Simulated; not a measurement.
# GeOsO3: one candidate structure, part 2 of 3

Where does GeOsO3 go from the start given, cubic perovskite type (Pm-3m, No. 221)?

DFT PBE, scalar-relativistic, plane waves, PAW.

### Step 3. Coarse relaxation

input.yaml reads:

```yaml
crystal:
  lattice:
    - [3.7059430215, 0.0, 0.0]
    - [0.0, 3.7059430215, 0.0]
    - [0.0, 0.0, 3.7059430215]
  atoms:
    - { symbol: Ge, position: [0.0, 0.0, 0.0] }
    - { symbol: Os, position: [0.5, 0.5, 0.5] }
    - { symbol: O, position: [0.0, 0.5, 0.5] }
    - { symbol: O, position: [0.5, 0.0, 0.5] }
    - { symbol: O, position: [0.5, 0.5, 0.0] }
basis:
  ecutwfc: 420
kpoints:
  mp_grid: { grid: [6, 6, 6] }
hamiltonian:
  xc: pbe
scf:
  occupations: { method: gaussian, width: 0.1 }
  lower_state_search: "off"
output:
  forces: true
  stress: true
  eigenvalues: true
relax:
  adjacent_minimum: "off"
  f_tol: 0.04
  max_steps: 70
  cell: { stress_tol: 0.4 }
```

The run is started by

```bash
> dft run input.yaml --threads 1 --pin off --max-ram 2560MiB --backend cpu --events-out ev --progress --plain --runs-dir out
```

Log:

```text
Warning: RAYON_NUM_THREADS=1 ignored (pool sized by the plan → 1); use --threads N
Engine: dft, aarch64-unknown-linux-gnu
Pseudopotentials: kind: paw
Pseudopotential: Ge, paw, valence charge 14, recommended cutoff 420 eV (normal), Ge.paw
Pseudopotential: Os, paw, valence charge 16, recommended cutoff 420 eV (normal), Os.paw
Pseudopotential: O, paw, valence charge 6, recommended cutoff 420 eV (normal), O.paw
Functional definition: PBE
  parameter kappa = 0.804
  parameter beta = 0.06672455060314922
  exchange = pbe_x(kappa = kappa, mu = beta*pi^2/3)
  correlation = pbe_c(beta = beta)
Crystal: 5 atoms, lattice volume = 50.897 Å³
Basis set: ecut = 420 eV, 1021 PW (Γ), exchange–correlation on 50×50×50 points (8 copies of the dense FFT grid, shifted against one another)
Bands: 29, of which v1, the nominal top of the filled ones, is band 24 counted from 1 (23 counted from 0)
Symmetry: 48 space group operations
Space group: Pm-3m (ITA 221), of the structure as read, at distance tolerance 3.7e-5 Å
k-points: 20 of 216
Non-local potential: Ge, projectors of the file, l = 0: 2, l = 1: 2, l = 2: 3, l = 3: 1
Non-local potential: Os, projectors of the file, l = 0: 3, l = 1: 2, l = 2: 2, l = 3: 1
Non-local potential: O, projectors of the file, l = 0: 2, l = 1: 2, l = 2: 1
PAW form: soft (Blöchl's): semilocal exchange-correlation on the pseudo side does not see the compensation charge
PAW one-centre angular grid: Ge, 590 points (default); XC on 64 Gauss nodes
PAW one-centre angular grid: Os, 590 points (default); XC on 64 Gauss nodes
PAW one-centre angular grid: O, 110 points (default); XC on 64 Gauss nodes
Initial density: superposition of atomic densities (neutral atoms: chi_scale 0, normalization atom), corrected by the library's trained network
Initial wavefunctions: pseudopotential atomic-orbital guess
Functional: x = pbe(κ = 0.804, μ = 0.2195149727645171), c = pbe(β = 0.06672455060314922)
SCF iter   1: F=—  HF=-17375.720878 eV  |F-HF|=—  |Δ(HF+E_count)|=         —  Δρ=8.88e-3  dr2=7.76e-2  ethr=1.77e-3  ⟨swp⟩=5.1  Hψ=2187  notcnv=0
preconditioner: auto → Kerker (q_TF=auto, 2.702 Å⁻¹)  [metal: Δε(μ)=0.013 eV  Ē_g=15.704 eV  σ=0.100 eV  W_gap=0.07  n_scr=18 (ndim 8)  ℏωp=32.9 eV  f_vac=0.000  D(μ)=3.40/eV (n_scr^D=32)]
SCF iter   2: F=—  HF=-17375.711848 eV  |F-HF|=—  |Δ(HF+E_count)|=   9.03e-3  Δρ=5.21e-3  dr2=3.28e-2  ethr=1.62e-4  ⟨swp⟩=1.0  Hψ=740  notcnv=0
SCF iter   3: F=—  HF=-17375.704813 eV  |F-HF|=—  |Δ(HF+E_count)|=   7.04e-3  Δρ=1.49e-3  dr2=1.94e-3  ethr=6.84e-5  ⟨swp⟩=2.0  Hψ=894  notcnv=0
SCF iter   4: F=—  HF=-17375.704171 eV  |F-HF|=—  |Δ(HF+E_count)|=   6.42e-4  Δρ=6.04e-4  dr2=1.59e-4  ethr=4.04e-6  ⟨swp⟩=2.0  Hψ=914  notcnv=0
SCF iter   5: F=—  HF=-17375.704087 eV  |F-HF|=—  |Δ(HF+E_count)|=   8.32e-5  Δρ=1.80e-4  dr2=1.73e-5  ethr=3.31e-7  ⟨swp⟩=2.0  Hψ=978  notcnv=0  defer=1
SCF iter   6: F=—  HF=-17375.702602 eV  |F-HF|=—  |Δ(HF+E_count)|=   1.49e-3  Δρ=6.00e-5  dr2=6.91e-7  ethr=3.60e-8  ⟨swp⟩=2.0  Hψ=1034  notcnv=0  defer=1
SCF iter   7: F=-17375.702602 eV  HF=-17375.702602 eV  |F-HF|=8.42e-9  |Δ(HF+E_count)|=   2.41e-7  Δρ=9.18e-6  dr2=1.87e-8  ethr=2.08e-10  ⟨swp⟩=6.3  Hψ=2378  notcnv=0
SCF 1 converged in 7 iterations: F = -17375.702602 eV  dr2 = 1.87e-8
relax step   1: F+E_penalty+E_count = -17375.70260205 eV  Δ(F+E_penalty+E_count) = +0.000e0 eV  max|allowed force component| = 3.605e-29 eV/Å  Δτ_max = 0.0000 Å  P = +50.824 GPa  Ω = 50.897 Å³  (7 SCF iters, dr2 threshold 1.00e-7 eV, accepted)
Crystal: 5 atoms, lattice volume = 58.710 Å³
Basis set: ecut = 420 eV, 1189 PW (Γ), exchange–correlation on 50×50×50 points (8 copies of the dense FFT grid, shifted against one another)
Initial density: handed on by an earlier stage of this run
Initial wavefunctions: those handed on with the density
iter 1 solved again at ethr=4.50e-4 eV; its pass at ethr=3.10e-3 eV (dr2=2.16e-1 eV) is discarded
SCF iter   1: F=—  HF=-17376.927484 eV  |F-HF|=—  |Δ(HF+E_count)|=         —  Δρ=2.30e-2  dr2=2.13e-1  ethr=4.50e-4  ⟨swp⟩=1.0  Hψ=3088  notcnv=0
preconditioner: auto → Kerker (q_TF=auto, 2.638 Å⁻¹)  [metal: Δε(μ)=0.044 eV  Ē_g=14.595 eV  σ=0.100 eV  W_gap=0.24  n_scr=18 (ndim 8)  ℏωp=30.7 eV  f_vac=0.002  D(μ)=3.60/eV (n_scr^D=32)]
SCF iter   2: F=—  HF=-17376.882517 eV  |F-HF|=—  |Δ(HF+E_count)|=   4.50e-2  Δρ=9.83e-3  dr2=4.27e-2  ethr=4.44e-4  ⟨swp⟩=2.1  Hψ=891  notcnv=0
SCF iter   3: F=—  HF=-17376.873355 eV  |F-HF|=—  |Δ(HF+E_count)|=   9.16e-3  Δρ=2.29e-3  dr2=3.08e-3  ethr=8.89e-5  ⟨swp⟩=2.0  Hψ=890  notcnv=0
SCF iter   4: F=—  HF=-17376.873454 eV  |F-HF|=—  |Δ(HF+E_count)|=   9.89e-5  Δρ=9.33e-4  dr2=4.26e-4  ethr=6.43e-6  ⟨swp⟩=2.0  Hψ=900  notcnv=0
SCF iter   5: F=—  HF=-17376.873253 eV  |F-HF|=—  |Δ(HF+E_count)|=   2.00e-4  Δρ=3.71e-4  dr2=5.11e-5  ethr=8.88e-7  ⟨swp⟩=2.0  Hψ=839  notcnv=0
SCF iter   6: F=—  HF=-17376.871357 eV  |F-HF|=—  |Δ(HF+E_count)|=   1.90e-3  Δρ=7.21e-5  dr2=2.10e-6  ethr=1.07e-7  ⟨swp⟩=2.5  Hψ=1062  notcnv=0
SCF iter   7: F=-17376.871359 eV  HF=-17376.871359 eV  |F-HF|=1.17e-7  |Δ(HF+E_count)|=   1.71e-6  Δρ=2.32e-5  dr2=3.70e-7  ethr=1.04e-9  ⟨swp⟩=5.9  Hψ=2314  notcnv=0
SCF 2 converged in 7 iterations: F = -17376.871359 eV  dr2 = 3.70e-7
relax step   2: F+E_penalty+E_count = -17376.87135894 eV  Δ(F+E_penalty+E_count) = -1.169e0 eV  max|allowed force component| = 1.061e-28 eV/Å  Δτ_max = 0.0000 Å  P = +3.754 GPa  Ω = 58.710 Å³  energy of the carried Pulay correction = -3.360e-2 eV  (7 SCF iters, dr2 threshold 5.00e-7 eV, accepted)
Crystal: 5 atoms, lattice volume = 59.437 Å³
iter 1 solved again at ethr=2.53e-6 eV; its pass at ethr=3.10e-3 eV (dr2=1.22e-3 eV) is discarded
SCF iter   1: F=—  HF=-17376.880864 eV  |F-HF|=—  |Δ(HF+E_count)|=         —  Δρ=1.65e-3  dr2=1.07e-3  ethr=2.53e-6  ⟨swp⟩=1.8  Hψ=2997  notcnv=0
preconditioner: auto → Kerker (q_TF=auto, 2.633 Å⁻¹)  [metal: Δε(μ)=0.006 eV  Ē_g=14.590 eV  σ=0.100 eV  W_gap=0.03  n_scr=18 (ndim 8)  ℏωp=30.5 eV  f_vac=0.000  D(μ)=3.68/eV (n_scr^D=32)]
SCF iter   2: F=—  HF=-17376.880635 eV  |F-HF|=—  |Δ(HF+E_count)|=   2.29e-4  Δρ=7.05e-4  dr2=2.12e-4  ethr=2.23e-6  ⟨swp⟩=2.5  Hψ=810  notcnv=0
SCF iter   3: F=—  HF=-17376.878624 eV  |F-HF|=—  |Δ(HF+E_count)|=   2.01e-3  Δρ=1.84e-4  dr2=1.94e-5  ethr=4.41e-7  ⟨swp⟩=2.0  Hψ=841  notcnv=0
SCF iter   4: F=—  HF=-17376.878624 eV  |F-HF|=—  |Δ(HF+E_count)|=   3.73e-7  Δρ=7.39e-5  dr2=2.83e-6  ethr=4.04e-8  ⟨swp⟩=2.0  Hψ=896  notcnv=0
iter 5 did not close the SCF: its close was put off for the readings that it lacked (scf_convergence_deferred on its scf_iter line)
SCF iter   5: F=-17376.878624 eV  HF=-17376.878623 eV  |F-HF|=2.07e-7  |Δ(HF+E_count)|=   7.40e-7  Δρ=3.43e-5  dr2=3.59e-7  ethr=5.90e-9  ⟨swp⟩=2.4  Hψ=861  notcnv=0
SCF iter   6: F=-17376.878624 eV  HF=-17376.878624 eV  |F-HF|=1.31e-9  |Δ(HF+E_count)|=   2.83e-7  Δρ=7.38e-6  dr2=1.98e-8  ethr=7.49e-10  ⟨swp⟩=2.0  Hψ=2089  notcnv=0
SCF 3 converged in 6 iterations: F = -17376.878624 eV  dr2 = 1.98e-8
relax step   3: F+E_penalty+E_count = -17376.87862364 eV  Δ(F+E_penalty+E_count) = -7.265e-3 eV  max|allowed force component| = 1.632e-29 eV/Å  Δτ_max = 0.0000 Å  P = +0.750 GPa  Ω = 59.437 Å³  energy of the carried Pulay correction = -3.649e-2 eV  (6 SCF iters, dr2 threshold 5.00e-7 eV, accepted)
Crystal: 5 atoms, lattice volume = 59.621 Å³
iter 1 solved again at ethr=1.53e-7 eV; its pass at ethr=3.10e-3 eV (dr2=7.33e-5 eV) is discarded
SCF iter   1: F=—  HF=-17376.880338 eV  |F-HF|=—  |Δ(HF+E_count)|=         —  Δρ=3.98e-4  dr2=6.26e-5  ethr=1.53e-7  ⟨swp⟩=2.0  Hψ=2947  notcnv=0
preconditioner: auto → Kerker (q_TF=auto, 2.631 Å⁻¹)  [metal: Δε(μ)=0.004 eV  Ē_g=14.574 eV  σ=0.100 eV  W_gap=0.02  n_scr=18 (ndim 8)  ℏωp=30.4 eV  f_vac=0.000  D(μ)=3.69/eV (n_scr^D=32)]
SCF iter   2: F=—  HF=-17376.878340 eV  |F-HF|=—  |Δ(HF+E_count)|=   2.00e-3  Δρ=1.92e-4  dr2=1.48e-5  ethr=1.30e-7  ⟨swp⟩=2.1  Hψ=879  notcnv=0
SCF iter   3: F=—  HF=-17376.878337 eV  |F-HF|=—  |Δ(HF+E_count)|=   2.90e-6  Δρ=4.28e-5  dr2=1.15e-6  ethr=3.08e-8  ⟨swp⟩=2.0  Hψ=849  notcnv=0
iter 4 did not close the SCF: its close was put off for the readings that it lacked (scf_convergence_deferred on its scf_iter line)
SCF iter   4: F=-17376.878337 eV  HF=-17376.878337 eV  |F-HF|=5.52e-8  |Δ(HF+E_count)|=   1.57e-7  Δρ=2.14e-5  dr2=2.96e-7  ethr=2.39e-9  ⟨swp⟩=2.0  Hψ=868  notcnv=0
iter 5 did not close the SCF: its close was put off for the readings that it lacked (scf_convergence_deferred on its scf_iter line)
SCF iter   5: F=-17376.878337 eV  HF=-17376.878337 eV  |F-HF|=1.08e-8  |Δ(HF+E_count)|=   4.55e-9  Δρ=6.98e-6  dr2=3.55e-8  ethr=6.16e-10  ⟨swp⟩=2.0  Hψ=711  notcnv=0
SCF iter   6: F=-17376.878337 eV  HF=-17376.878337 eV  |F-HF|=1.53e-9  |Δ(HF+E_count)|=   1.55e-8  Δρ=2.27e-6  dr2=2.42e-9  ethr=7.40e-11  ⟨swp⟩=1.4  Hψ=1598  notcnv=0
SCF 4 converged in 6 iterations: F = -17376.878337 eV  dr2 = 2.42e-9
relax step   4: F+E_penalty+E_count = -17376.87833680 eV  Δ(F+E_penalty+E_count) = +2.868e-4 eV  max|allowed force component| = 4.549e-29 eV/Å  Δτ_max = 0.0000 Å  P = +0.015 GPa  Ω = 59.621 Å³  energy of the carried Pulay correction = -3.722e-2 eV  (6 SCF iters, dr2 threshold 5.00e-7 eV, accepted)
Basis set: ecut = 420 eV, 1189 PW (Γ), exchange–correlation on 54×54×54 points (8 copies of the dense FFT grid, shifted against one another)
Initial wavefunctions: pseudopotential atomic-orbital guess (no wavefunctions were taken with the density)
iter 1 solved again at ethr=1.91e-6 eV; its pass at ethr=3.10e-3 eV (dr2=9.18e-4 eV) is discarded
SCF iter   1: F=—  HF=-17376.947897 eV  |F-HF|=—  |Δ(HF+E_count)|=         —  Δρ=3.12e-3  dr2=7.26e-4  ethr=1.91e-6  ⟨swp⟩=3.1  Hψ=3452  notcnv=0
preconditioner: auto → Kerker (q_TF=auto, 2.631 Å⁻¹)  [metal: Δε(μ)=0.038 eV  Ē_g=14.595 eV  σ=0.100 eV  W_gap=0.20  n_scr=18 (ndim 8)  ℏωp=30.4 eV  f_vac=0.000  D(μ)=3.70/eV (n_scr^D=32)]
SCF iter   2: F=—  HF=-17376.962159 eV  |F-HF|=—  |Δ(HF+E_count)|=   1.43e-2  Δρ=1.50e-3  dr2=1.00e-4  ethr=1.51e-6  ⟨swp⟩=2.0  Hψ=857  notcnv=0
SCF iter   3: F=—  HF=-17376.967945 eV  |F-HF|=—  |Δ(HF+E_count)|=   5.79e-3  Δρ=3.29e-4  dr2=1.20e-5  ethr=2.08e-7  ⟨swp⟩=2.0  Hψ=876  notcnv=0
SCF iter   4: F=—  HF=-17376.968120 eV  |F-HF|=—  |Δ(HF+E_count)|=   1.75e-4  Δρ=3.08e-5  dr2=5.12e-7  ethr=2.49e-8  ⟨swp⟩=2.0  Hψ=941  notcnv=0
SCF iter   5: F=—  HF=-17376.968127 eV  |F-HF|=—  |Δ(HF+E_count)|=   7.42e-6  Δρ=1.60e-5  dr2=2.02e-7  ethr=1.07e-9  ⟨swp⟩=2.0  Hψ=881  notcnv=0
SCF iter   6: F=—  HF=-17376.968128 eV  |F-HF|=—  |Δ(HF+E_count)|=   2.91e-7  Δρ=4.51e-6  dr2=1.02e-8  ethr=4.21e-10  ⟨swp⟩=2.1  Hψ=778  notcnv=0
SCF iter   7: F=-17376.968128 eV  HF=-17376.968128 eV  |F-HF|=5.06e-10  |Δ(HF+E_count)|=   5.96e-9  Δρ=1.08e-6  dr2=4.96e-10  ethr=6.67e-12  ⟨swp⟩=4.0  Hψ=1909  notcnv=0
SCF 5 converged in 7 iterations: F = -17376.968128 eV  dr2 = 4.96e-10
relax step   5: F+E_penalty+E_count = -17376.96812766 eV  Δ(F+E_penalty+E_count) = -8.979e-2 eV  max|allowed force component| = 5.848e-29 eV/Å  Δτ_max = 0.0000 Å  P = +2.210 GPa  Ω = 59.621 Å³  stress off target by 2.21e0 GPa  SCF on the basis re-selected at this cell (its energy is not comparable with the rows above)  (7 SCF iters)
basis re-selected at this cell: Δ(F+E_penalty+E_count) = -8.979e-2 eV, ΔP = +2.195 GPa vs the last step (what re-selecting the basis moved, of the pressure what is left beyond the Pulay correction that the steps carried, after the strain that the cell walked since its last selection, with what the two solves' SCF thresholds leave and, on support functions, any second-order correction that the steps lacked; it is no measure of the basis error at this ecutwfc). The dense FFT grid was sized anew with the basis: this SCF ran on 27×27×27 points, the steps before it on 25×25×25, so part of this shift can come from that change (see relax.cell in the input reference). This SCF's stress stands 2.21e0 GPa from its target on what of the cell is left free (relax.cell.stress_tol is 4.00e-1 GPa) and its largest allowed force component is 5.85e-29 eV/Å (relax.f_tol is 4.00e-2 eV/Å): not within both, so this SCF does not close the relaxation
Crystal: 5 atoms, lattice volume = 60.179 Å³
iter 1 solved again at ethr=1.51e-6 eV; its pass at ethr=3.10e-3 eV (dr2=7.22e-4 eV) is discarded
SCF iter   1: F=—  HF=-17376.969202 eV  |F-HF|=—  |Δ(HF+E_count)|=         —  Δρ=1.19e-3  dr2=5.66e-4  ethr=1.51e-6  ⟨swp⟩=2.0  Hψ=2986  notcnv=0
preconditioner: auto → Kerker (q_TF=auto, 2.627 Å⁻¹)  [metal: Δε(μ)=0.040 eV  Ē_g=14.524 eV  σ=0.100 eV  W_gap=0.21  n_scr=18 (ndim 8)  ℏωp=30.3 eV  f_vac=0.000  D(μ)=3.71/eV (n_scr^D=32)]
SCF iter   2: F=—  HF=-17376.969086 eV  |F-HF|=—  |Δ(HF+E_count)|=   1.16e-4  Δρ=5.16e-4  dr2=1.15e-4  ethr=1.18e-6  ⟨swp⟩=2.5  Hψ=803  notcnv=0
SCF iter   3: F=—  HF=-17376.970150 eV  |F-HF|=—  |Δ(HF+E_count)|=   1.06e-3  Δρ=1.26e-4  dr2=1.08e-5  ethr=2.40e-7  ⟨swp⟩=2.0  Hψ=840  notcnv=0
SCF iter   4: F=—  HF=-17376.970150 eV  |F-HF|=—  |Δ(HF+E_count)|=   4.12e-7  Δρ=5.27e-5  dr2=1.48e-6  ethr=2.25e-8  ⟨swp⟩=2.0  Hψ=900  notcnv=0
iter 5 did not close the SCF: its close was put off for the readings that it lacked (scf_convergence_deferred on its scf_iter line)
SCF iter   5: F=-17376.970149 eV  HF=-17376.970149 eV  |F-HF|=1.22e-7  |Δ(HF+E_count)|=   5.43e-7  Δρ=1.90e-5  dr2=1.43e-7  ethr=3.09e-9  ⟨swp⟩=2.4  Hψ=855  notcnv=0
SCF iter   6: F=-17376.970149 eV  HF=-17376.970149 eV  |F-HF|=8.90e-9  |Δ(HF+E_count)|=   1.37e-7  Δρ=4.74e-6  dr2=1.32e-8  ethr=2.99e-10  ⟨swp⟩=2.0  Hψ=1983  notcnv=0
SCF 6 converged in 6 iterations: F = -17376.970149 eV  dr2 = 1.32e-8
relax step   6: F+E_penalty+E_count = -17376.97014934 eV  Δ(F+E_penalty+E_count) = -2.022e-3 eV  max|allowed force component| = 2.814e-30 eV/Å  Δτ_max = 0.0000 Å  P = +0.247 GPa  Ω = 60.179 Å³  energy of the carried Pulay correction = -2.224e-3 eV  (6 SCF iters, dr2 threshold 5.00e-7 eV, accepted)
iter 1 solved again at ethr=1.25e-7 eV; its pass at ethr=3.10e-3 eV (dr2=6.01e-5 eV) is discarded
SCF iter   1: F=—  HF=-17376.970857 eV  |F-HF|=—  |Δ(HF+E_count)|=         —  Δρ=1.44e-4  dr2=5.95e-7  ethr=1.25e-7  ⟨swp⟩=3.0  Hψ=3643  notcnv=0
preconditioner: auto → Kerker (q_TF=auto, 2.627 Å⁻¹)  [metal: Δε(μ)=0.039 eV  Ē_g=14.529 eV  σ=0.100 eV  W_gap=0.21  n_scr=18 (ndim 8)  ℏωp=30.3 eV  f_vac=0.000  D(μ)=3.72/eV (n_scr^D=32)]
SCF iter   2: F=—  HF=-17376.972006 eV  |F-HF|=—  |Δ(HF+E_count)|=   1.15e-3  Δρ=7.38e-5  dr2=1.87e-7  ethr=1.24e-9  ⟨swp⟩=3.0  Hψ=1125  notcnv=0
SCF iter   3: F=—  HF=-17376.972027 eV  |F-HF|=—  |Δ(HF+E_count)|=   2.05e-5  Δρ=1.26e-5  dr2=2.66e-8  ethr=3.89e-10  ⟨swp⟩=2.0  Hψ=875  notcnv=0
SCF iter   4: F=—  HF=-17376.972027 eV  |F-HF|=—  |Δ(HF+E_count)|=   4.15e-7  Δρ=4.13e-6  dr2=5.45e-9  ethr=5.54e-11  ⟨swp⟩=2.0  Hψ=702  notcnv=0
iter 5 did not close the SCF: its close was put off for the readings that it lacked (scf_convergence_deferred on its scf_iter line)
SCF iter   5: F=-17376.972027 eV  HF=-17376.972027 eV  |F-HF|=4.26e-10  |Δ(HF+E_count)|=   2.60e-8  Δρ=8.39e-7  dr2=3.74e-10  ethr=1.13e-11  ⟨swp⟩=2.0  Hψ=929  notcnv=0
SCF iter   6: F=-17376.972027 eV  HF=-17376.972027 eV  |F-HF|=5.57e-10  |Δ(HF+E_count)|=  6.66e-10  Δρ=5.40e-7  dr2=1.42e-10  ethr=1.00e-12  ⟨swp⟩=1.9  Hψ=1629  notcnv=0
SCF 7 converged in 6 iterations: F = -17376.972027 eV  dr2 = 1.42e-10
relax step   7: F+E_penalty+E_count = -17376.97202724 eV  Δ(F+E_penalty+E_count) = -1.878e-3 eV  max|allowed force component| = 1.052e-30 eV/Å  Δτ_max = 0.0000 Å  P = +0.253 GPa  Ω = 60.179 Å³  stress off target by 2.53e-1 GPa  SCF on the basis re-selected at this cell (its energy is not comparable with the rows above)  (6 SCF iters)
basis re-selected at this cell: Δ(F+E_penalty+E_count) = -1.878e-3 eV, ΔP = +0.007 GPa vs the last step (what re-selecting the basis moved, of the pressure what is left beyond the Pulay correction that the steps carried, after the strain that the cell walked since its last selection, with what the two solves' SCF thresholds leave and, on support functions, any second-order correction that the steps lacked; it is no measure of the basis error at this ecutwfc). This SCF's stress stands 2.53e-1 GPa from its target on what of the cell is left free (relax.cell.stress_tol is 4.00e-1 GPa) and its largest allowed force component is 1.05e-30 eV/Å (relax.f_tol is 4.00e-2 eV/Å): within both
SCF converged after 6 iterations
Free energy (F): -17376.972027 eV
Harris-Foulkes:  -17376.972027 eV  (|F-HF|=5.57e-10)
Internal energy: -17376.953423 eV  (E = F + TS)
E sigma→0 (E₀):  -17376.962725 eV
Entropy (-TS):   -0.018605 eV (-3.721 meV/atom)
Fermi energy:    12.821179 eV
--- Per-component energies (eV) ---
  E_band       = -354.554503
  E_kinetic    = 1191.550721
  E_local      = -4367.714644  (includes V_loc(G=0)·N_el)
  E_nonlocal   = 553.890284
  E_hartree    = 1753.110867
  E_xc         = -559.140135
  E_vxc        = -624.866888  (∫ρ·V_xc dr)
  E_paw        = -11497.263095  (= ΣΔE_a)
  E_vpaw       = -613.643600  (= ΣTr[D̂ρ^β])
  E_aug_tail   = 0.007689  (compensation charges beyond the density's cutoff)
  E_ewald      = -4451.395111
  E_smearing   = -0.018605  (= −TS)
  E_closure    = -0.000000  (closes the sum)
  Σ components = -17376.972027   (vs F -17376.972027, Δ=0.00e0)
--- Forces (eV/Å), atoms counted from 1 ---
  atom   1  Ge     0.00000000     0.00000000     0.00000000
  atom   2  Os     0.00000000    -0.00000000    -0.00000000
  atom   3  O      0.00000000     0.00000000     0.00000000
  atom   4  O      0.00000000     0.00000000     0.00000000
  atom   5  O      0.00000000    -0.00000000    -0.00000000
  max |Σ_I F_I| component: 3.62e-30 eV/Å
--- Stress (GPa, compression-positive) ---
        0.253469      -0.000000       0.000000
       -0.000000       0.253469      -0.000000
        0.000000      -0.000000       0.253469
  P = ⅓ Tr σ = 0.2535 GPa (2.535 kbar)
--- Band table (eV; the first three rows and the last of 20) ---
  k-point 0: bands = ["-74.9211", "-34.3803", "-34.3803", "-34.3803", "-13.7408", "-13.7408", "-13.7335", "-13.7335", "-13.7335", "-8.1643", "-6.9868", "-6.9868", "4.5483", "6.2970", "6.2970", "6.2970", "8.8951", "8.8951", "8.8951", "8.9012", "8.9012", "8.9012", "9.9898", "9.9898", "9.9898", "13.5965", "13.5965", "15.9424", "15.9424"]
  k-point 1: bands = ["-74.9211", "-34.3850", "-34.3800", "-34.3800", "-13.7404", "-13.7393", "-13.7340", "-13.7340", "-13.7335", "-8.0390", "-6.9817", "-6.8949", "4.1159", "5.9814", "6.3183", "6.3183", "8.0853", "8.0853", "8.4964", "8.7867", "8.9294", "8.9294", "10.0047", "11.0631", "11.0631", "13.5983", "14.7298", "15.0081", "15.7092"]
  k-point 2: bands = ["-74.9212", "-34.3946", "-34.3795", "-34.3795", "-13.7396", "-13.7363", "-13.7349", "-13.7349", "-13.7334", "-7.8113", "-6.9713", "-6.6475", "3.5487", "4.4907", "6.3497", "6.3497", "7.3363", "7.3363", "8.5681", "8.9999", "8.9999", "9.2192", "10.0348", "12.3967", "12.3967", "13.3603", "13.6020", "15.2629", "15.2629"]
  k-point 19: bands = ["-74.9212", "-34.3970", "-34.3970", "-34.3970", "-13.7393", "-13.7393", "-13.7393", "-13.7309", "-13.7309", "-6.3329", "-6.3329", "-6.3329", "3.5663", "3.7169", "3.7169", "4.3217", "4.3217", "4.3217", "4.7256", "10.0184", "10.0184", "10.0184", "13.2257", "13.2257", "13.2257", "15.9432", "15.9432", "15.9432", "19.8584"]
--- Relaxed structure (5 steps of the walk, 5 accepted, 2 SCFs on fresh bases) ---
  F+E_penalty+E_count = -17376.97202724 eV   max|allowed force component| = 1.052e-30 eV/Å   (the final SCF, on the basis selected at the relaxed cell)
  cell:  # Å, volume = 60.1788 Å³
    - [3.918753620042732, -1.4845709987984942e-33, -5.1358131850326295e-34]
    - [-1.61296632842431e-33, 3.918753620042732, 0.0]
    - [-1.0271626370065257e-33, 0.0, 3.918753620042732]
  atoms:
    - { symbol: Ge, position: [4.568913768095127e-35, -9.473458642031083e-37, 1.8946917284518076e-36] }
    - { symbol: Os, position: [0.5, 0.5, 0.5] }
    - { symbol: O, position: [-1.3858316642525953e-35, 0.5, 0.5] }
    - { symbol: O, position: [0.5, 4.3307239507205566e-36, 0.5] }
    - { symbol: O, position: [0.5, 0.5, -5.413404938361032e-37] }
```

It took 14 s on 1 thread of Arm Neoverse V2, shared host; peak memory 0.35 GiB.

The steps of the relaxation:

| step | energy from step 1 (eV/cell) | largest force component (eV/Å) | pressure (GPa) | volume (Å³) |
| --- | --- | --- | --- | --- |
| 1 | 0.0000 | 0.0000 | 50.82 | 50.90 |
| 2 | -1.1688 | 0.0000 | 3.75 | 58.71 |
| 3 | -1.1760 | 0.0000 | 0.75 | 59.44 |
| 4 | -1.1757 | 0.0000 | 0.02 | 59.62 |
| 5 | -1.2655 | 0.0000 | 2.21 | 59.62 |
| 6 | -1.2675 | 0.0000 | 0.25 | 60.18 |
| 7 | -1.2694 | 0.0000 | 0.25 | 60.18 |

Step 1 is the start. Steps 5, 7 each repeat the geometry before them on a plane-wave basis chosen anew, so the energy can jump there without any move.

|  | before | after | change |
| --- | --- | --- | --- |
| a (Å) | 3.706 | 3.919 | +5.7 % |
| b (Å) | 3.706 | 3.919 | +5.7 % |
| c (Å) | 3.706 | 3.919 | +5.7 % |
| volume (Å³/atom) | 10.18 | 12.04 | +18.2 % |
| shortest distance (Å) | 1.853 | 1.959 | +5.7 % |
| space group (0.01 Å) | Pm-3m | Pm-3m | same |

Forces and stress were held to the start's 48 operations: a distortion of lower symmetry was not tested.

[end of part 2 of 3]
